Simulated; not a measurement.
**CH₅InOS: an energy map over two coordinates**

How does the energy of CH₅InOS, SMILES C[O][InH][SH] change over two coordinates at once? A grid of runs gives the map.

Computed with an electronic-structure code. Level: RKS PBE-D4/def2-SVP.

## 1. Where the work starts

9 atoms, charge 0, spin multiplicity 1.

Atoms are counted from 1 here; the program's logs count them from 0.

Bond lengths: C1–O2 1.408 Å, C1–H5 1.117 Å, C1–H6 1.116 Å, C1–H7 1.119 Å, O2–In3 2.027 Å, In3–S4 2.410 Å, In3–H8 1.726 Å, S4–H9 1.365 Å. Angles: O2–C1–H5 111.0°, O2–C1–H6 110.6°, O2–C1–H7 114.8°, H5–C1–H6 106.8°, H5–C1–H7 106.6°, H6–C1–H7 106.6°, C1–O2–In3 123.4°, O2–In3–S4 106.0°, O2–In3–H8 122.0°, S4–In3–H8 132.0°, In3–S4–H9 89.7°.

Geometry (Å):

```xyz
9
charge 0, multiplicity 1
C    -0.0943    1.6398    0.0334
O    -0.3855    0.3085    0.3861
In    0.5174   -1.2940   -0.4656
S    -0.4617   -3.2368    0.5716
H    -0.9925    2.1444   -0.3974
H     0.2063    2.2275    0.9334
H     0.7291    1.7577   -0.7152
H     1.7325   -1.1226   -1.6798
H    -1.2514   -2.4245    1.3336
```

This geometry comes from a loose relaxation at PBE in a small basis, which is not shown.

## 3. Plan of the scan

- umbrella angle at In3 (between each of its bonds and their common axis; 90 is planar): 11 values from 66.0 to 114.0 °
- change of the bonds In3–O2, In3–S4, In3–H8, all alike: 11 values from −0.226 to 0.349 Å

Nothing else is relaxed (all other coordinates rigid). Energies count from the relaxed molecule at the same level. Points are written as (first, second).

(The set-up runs are not shown.)

## 4. Point (85.2°, 0.177 Å)

Contents of input.yaml:

```yaml
crystal:
  periodic: [false, false, false]
  atoms:
    - { symbol: C, position_ang: [-0.34457, 1.766192, -0.08326] }
    - { symbol: O, position_ang: [-0.607213, 0.442278, 0.314383] }
    - { symbol: In, position_ang: [0.518951, -1.289864, -0.452573] }
    - { symbol: S, position_ang: [-0.674086, -3.385382, 0.486259] }
    - { symbol: H, position_ang: [-1.24961, 2.227106, -0.547207] }
    - { symbol: H, position_ang: [-0.074893, 2.397728, 0.7972] }
    - { symbol: H, position_ang: [0.486714, 1.878639, -0.823884] }
    - { symbol: H, position_ang: [1.757679, -1.09799, -1.884014] }
    - { symbol: H, position_ang: [-1.484511, -2.586569, 1.240457] }
basis:
  gaussian: { orbitals: def2-SVP }
hamiltonian:
  xc: pbe
  dispersion: d4
output:
  forces: true
```

The run is started by

```console
$ dft run input.yaml --threads 1 --pin off --max-ram 2560MiB --backend cpu --events-out ev --progress --plain --runs-dir out
```

Further runs follow: all other points of the grid.

**Question.** What will these runs give? Wanted: lowest point; highest computed point; largest force on an atom.

The runs gave:

| quantity | value |
| --- | --- |
| lowest point | (90.0°, 0.004 Å), 0.007 kcal/mol |
| highest computed point | (66.0°, −0.226 Å), 59.2 kcal/mol above the lowest |
| largest force on an atom (eV/Å) | 0.1 at (90.0°, 0.004 Å) to 7.5 at (114.0°, −0.226 Å); 0.1 at the lowest point |
| time for the whole task | 14 min on 1 thread, shared host |

The lowest computed point is at (90.0°, 0.004 Å), 0.007 kcal/mol from the relaxed molecule at the same level. The grid is coarse, so the true minimum lies between grid points and may sit elsewhere than the lowest one. It is the only kind of minimum in the scanned range. The highest computed point, (66.0°, −0.226 Å), lies 59.2 kcal/mol above the lowest. Round the minimum the two coordinates are nearly uncoupled.

Hardware used for the timed run behind this: one thread of Arm Neoverse V1. The machine was shared, and the program was a development build.
